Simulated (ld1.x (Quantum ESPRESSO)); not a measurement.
**A TM potential for actinium, from input to tests**

Aim: build the potential from the settings below, then test how well it stands in for the atom: other configurations, scattering, ghost states and the plane-wave cutoff that it needs.

The numbers are computed with ld1.x (Quantum ESPRESSO) 7.5 (LDA (PW92), scalar-relativistic, spin-unpolarised reference atom).

**1. Settings**

Typed settings, in words:

- element: actinium (Ac, Z = 89)
- type: norm-conserving Troullier–Martins (Kleinman–Bylander form)
- frozen core: [Rn]
- valence charge: 3
- reference configuration: 5f0 6d1 7s0 7p0 (charge +2)
- partial waves: 7s (bound, empty): rc 3.40 bohr; 7p (bound, empty): rc 3.25 bohr; 5f (bound, empty): rc 2.10 bohr; 6d (bound): rc 2.65 bohr
- local potential: the d channel
- core correction: not asked for

The nodes and maxima of the atom's own shells, from an earlier all-electron run, set the scale for the radii.

All-electron outer shells of the reference configuration (LDA (PW92), scalar-relativistic, ld1.x):

| shell | level (eV) | outermost node (bohr) | outermost maximum (bohr) |
| --- | --- | --- | --- |
| 6s | -53.41 | 0.83 | 1.45 |
| 6p | -32.69 | 0.95 | 1.75 |
| 7s | -14.15 | 1.87 | 3.40 |
| 6d | -13.56 | 1.17 | 2.49 |
| 5f | -12.38 | 0.47 | 1.25 |
| 7p | -9.68 | 2.31 | 4.31 |

**2. The generation run**

Input file Ac.in:

```
 &input
   title='Ac', zed=89., rel=1, dft='PW', iswitch=3,
   config='[Rn] 5f0 6d1 7s0 7p0',
   nld=4, rlderiv=3.70, eminld=-3.0, emaxld=5.0, deld=0.02
 /
 &inputp
   pseudotype=2, tm=.true., lloc=2,
   nlcc=.false.,
   file_pseudopw='Ac.UPF', file_wfcaegen='ae.wfc', file_wfcncgen='nc.wfc', file_beta='beta', file_chi='chi'
 /
4
7S  1  0   0.00   0.00  3.40  3.40  0.0
7P  2  1   0.00   0.00  3.25  3.25  0.0
5F  4  3   0.00   0.00  2.10  2.10  0.0
6D  3  2   1.00   0.00  2.65  2.65  0.0
 &test
   configts(1)='5f0 6d1 7s0 7p0'
 /
```

On the command line:

```sh
$ ld1.x < Ac.in > Ac.out
```

Output in Ac.out (without the banner and most projector matrices):

```text
     Program LD1 v.7.5
     --------------------------- All-electron run ----------------------------

     Ac
     scalar relativistic calculation

     atomic number is 89.00
     dft =PW   lsd =0 sic =0 latt =0  beta=0.20 tr2=1.0E-14
     Exchange-correlation= PW
                           (   1   4   0   0   0   0   0)
     mesh =1289 r(mesh) = 100.62127 a.u. xmin = -7.00 dx = 0.01250
     1 Ry =  13.60569312 eV, c = 137.03599908

     n l     nl                  e(Ry)          e(Ha)          e(eV)
     1 0     1S 1( 2.00)     -7868.5279     -3934.2640   -107056.7763
     2 0     2S 1( 2.00)     -1453.4434      -726.7217    -19775.1043
     2 1     2P 1( 6.00)     -1220.5794      -610.2897    -16606.8286
     3 0     3S 1( 2.00)      -363.1189      -181.5594     -4940.4837
     3 1     3P 1( 6.00)      -297.9461      -148.9731     -4053.7634
     4 0     4S 1( 2.00)       -90.8643       -45.4321     -1236.2715
     4 1     4P 1( 6.00)       -69.5540       -34.7770      -946.3310
     3 2     3D 1(10.00)      -238.5689      -119.2845     -3245.8953
     5 0     5S 1( 2.00)       -20.2559       -10.1279      -275.5953
     5 1     5P 1( 6.00)       -13.8044        -6.9022      -187.8190
     4 2     4D 1(10.00)       -47.1670       -23.5835      -641.7395
     6 0     6S 1( 2.00)        -3.9256        -1.9628       -53.4106
     5 2     5D 1(10.00)        -6.8260        -3.4130       -92.8718
     4 3     4F 1(14.00)       -23.0641       -11.5320      -313.8030
     6 1     6P 1( 6.00)        -2.4025        -1.2013       -32.6877
     5 3     5F 1( 0.00)        -0.9097        -0.4549       -12.3773
     6 2     6D 1( 1.00)        -0.9963        -0.4982       -13.5554
     7 0     7S 1( 0.00)        -1.0400        -0.5200       -14.1503
     7 1     7P 1( 0.00)        -0.7116        -0.3558        -9.6814

     final scf error:  6.4E-15 reached in  25 iterations

     Etot =  -51380.295790 Ry,  -25690.147895 Ha, -699064.537089 eV

     Ekin =   59684.953003 Ry,   29842.476502 Ha,  812055.154620 eV
     Encl = -129390.097682 Ry,  -64695.048841 Ha,-1760441.962209 eV
     Eh   =   19187.850574 Ry,    9593.925287 Ha,  261064.006595 eV
     Exc  =    -863.001685 Ry,    -431.500843 Ha,  -11741.736094 eV

     normalization and overlap integrals

     s(1S/1S) =  1.000000  <r> =   0.0143  <r2> =    0.0003  r(max) =   0.0086
     s(2S/2S) =  1.000000  <r> =   0.0602  <r2> =    0.0043  r(max) =   0.0510
     s(2P/2P) =  1.000000  <r> =   0.0556  <r2> =    0.0038  r(max) =   0.0428
     s(3S/3S) =  1.000000  <r> =   0.1553  <r2> =    0.0276  r(max) =   0.1439
     s(3P/3P) =  1.000000  <r> =   0.1588  <r2> =    0.0293  r(max) =   0.1457
     s(4S/4S) =  1.000000  <r> =   0.3378  <r2> =    0.1288  r(max) =   0.3203
     s(4P/4P) =  1.000000  <r> =   0.3628  <r2> =    0.1494  r(max) =   0.3409
     s(3D/3D) =  1.000000  <r> =   0.1443  <r2> =    0.0243  r(max) =   0.1193
     s(5S/5S) =  1.000000  <r> =   0.7135  <r2> =    0.5690  r(max) =   0.6696
     s(5P/5P) =  1.000000  <r> =   0.8045  <r2> =    0.7266  r(max) =   0.7493
     s(4D/4D) =  1.000000  <r> =   0.3775  <r2> =    0.1641  r(max) =   0.3452
     s(6S/6S) =  1.000000  <r> =   1.5931  <r2> =    2.8336  r(max) =   1.4533
     s(5D/5D) =  1.000000  <r> =   0.9608  <r2> =    1.0500  r(max) =   0.8597
     s(4F/4F) =  1.000000  <r> =   0.3788  <r2> =    0.1688  r(max) =   0.3009
     s(6P/6P) =  1.000000  <r> =   1.9532  <r2> =    4.2819  r(max) =   1.7531
     s(5F/5F) =  1.000000  <r> =   1.8041  <r2> =    4.0721  r(max) =   1.2509
     s(6D/6D) =  1.000000  <r> =   2.9445  <r2> =    9.8622  r(max) =   2.4877
     s(7S/7S) =  1.000000  <r> =   3.7041  <r2> =   15.2482  r(max) =   3.4003
     s(7P/7P) =  1.000000  <r> =   4.6540  <r2> =   24.1109  r(max) =   4.3118

     ------------------------ End of All-electron run ------------------------

     --------------------- Generating NC pseudopotential ---------------------

      Generating local pot.: lloc=2, matching radius rcloc =   2.6500

      Wfc   7S  rcut= 3.358  Using Troullier-Martins method

      Wfc   7P  rcut= 3.275  Using Troullier-Martins method

      Wfc   5F  rcut= 2.088  Using Troullier-Martins method

     ------------------- End of pseudopotential generation -------------------

     [... the all-electron block is printed once more ...]


     Computing logarithmic derivative in   3.68818
     Computing logarithmic derivative in   3.68818
     Computing the partial wave expansion
     R is outside the sphere for l=    0 j= 0.00
     R is outside the sphere for l=    1 j= 0.00
       no projector for channel:   2
     R is outside the sphere for l=    3 j= 0.00

     ---------------------- Testing the pseudopotential ----------------------

     Ac
     scalar relativistic calculation

     atomic number is 89.00   valence charge is  3.00
     dft =PW   lsd =0 sic =0 latt =0  beta=0.20 tr2=1.0E-14
     mesh =1289 r(mesh) = 100.62127 xmin = -7.00 dx = 0.01250

     n l     nl             e AE (Ry)        e PS (Ry)    De AE-PS (Ry)
     4 3     5F   1( 0.00)       -0.90971       -0.90971       -0.00000
     3 2     6D   1( 1.00)       -0.99631       -0.99630       -0.00000
     1 0     7S   1( 0.00)       -1.04003       -1.04003        0.00000
     2 1     7P   1( 0.00)       -0.71157       -0.71156       -0.00000

     eps = 8.1E-17  iter =  4

     Etot =  -51380.295790 Ry,  -25690.147895 Ha, -699064.537089 eV
     Etotps =    -1.219411 Ry,      -0.609706 Ha,     -16.590937 eV

     Ekin =       1.331649 Ry,       0.665825 Ha,      18.118010 eV
     Encl =      -2.581951 Ry,      -1.290976 Ha,     -35.129238 eV
     Ehrt =       0.305312 Ry,       0.152656 Ha,       4.153975 eV
     Ecxc =      -0.274421 Ry,      -0.137210 Ha,      -3.733683 eV

     ---------------------- End of pseudopotential test ----------------------
```

Run time: 3.7 s. Hardware: 1 thread of Neoverse-V2, shared host. This counts the later configuration tests of the new file too.

Partial waves on a coarse radial grid (AE all-electron, PS pseudo):

| r (bohr) | 6d AE | 6d PS | 7s AE | 7s PS |
| --- | --- | --- | --- | --- |
| 0.170 | 0.0208 | 0.0009 | 0.0026 | 0.0126 |
| 0.340 | 0.1558 | 0.0071 | -0.0690 | 0.0257 |
| 0.510 | -0.1204 | 0.0232 | 0.1958 | 0.0398 |
| 0.680 | -0.2918 | 0.0528 | 0.1565 | 0.0554 |
| 0.850 | -0.2756 | 0.0978 | -0.0514 | 0.0730 |
| 1.020 | -0.1463 | 0.1583 | -0.2374 | 0.0934 |
| 1.190 | 0.0237 | 0.2318 | -0.3286 | 0.1171 |
| 1.360 | 0.1915 | 0.3141 | -0.3243 | 0.1449 |
| 1.530 | 0.3369 | 0.3988 | -0.2506 | 0.1776 |
| 1.700 | 0.4529 | 0.4789 | -0.1359 | 0.2158 |
| 1.870 | 0.5394 | 0.5479 | -0.0037 | 0.2597 |
| 2.040 | 0.5991 | 0.6009 | 0.1293 | 0.3091 |
| 2.210 | 0.6357 | 0.6359 | 0.2526 | 0.3632 |
| 2.380 | 0.6535 | 0.6535 | 0.3600 | 0.4199 |
| 2.550 | 0.6562 | 0.6562 | 0.4487 | 0.4761 |
| 2.720 | 0.6470 | 0.6470 | 0.5180 | 0.5279 |
| 2.890 | 0.6288 | 0.6288 | 0.5688 | 0.5712 |
| 3.060 | 0.6039 | 0.6039 | 0.6024 | 0.6027 |
| 3.230 | 0.5744 | 0.5744 | 0.6211 | 0.6212 |
| 3.400 | 0.5419 | 0.5419 | 0.6270 | 0.6270 |
| 3.570 | 0.5075 | 0.5075 | 0.6222 | 0.6222 |
| 3.740 | 0.4724 | 0.4724 | 0.6088 | 0.6088 |
| 3.910 | 0.4373 | 0.4373 | 0.5887 | 0.5887 |
| 4.080 | 0.4029 | 0.4029 | 0.5635 | 0.5635 |
| 4.250 | 0.3695 | 0.3695 | 0.5347 | 0.5347 |
| 4.420 | 0.3376 | 0.3376 | 0.5035 | 0.5035 |

(Part 1 of 2 ends here.)
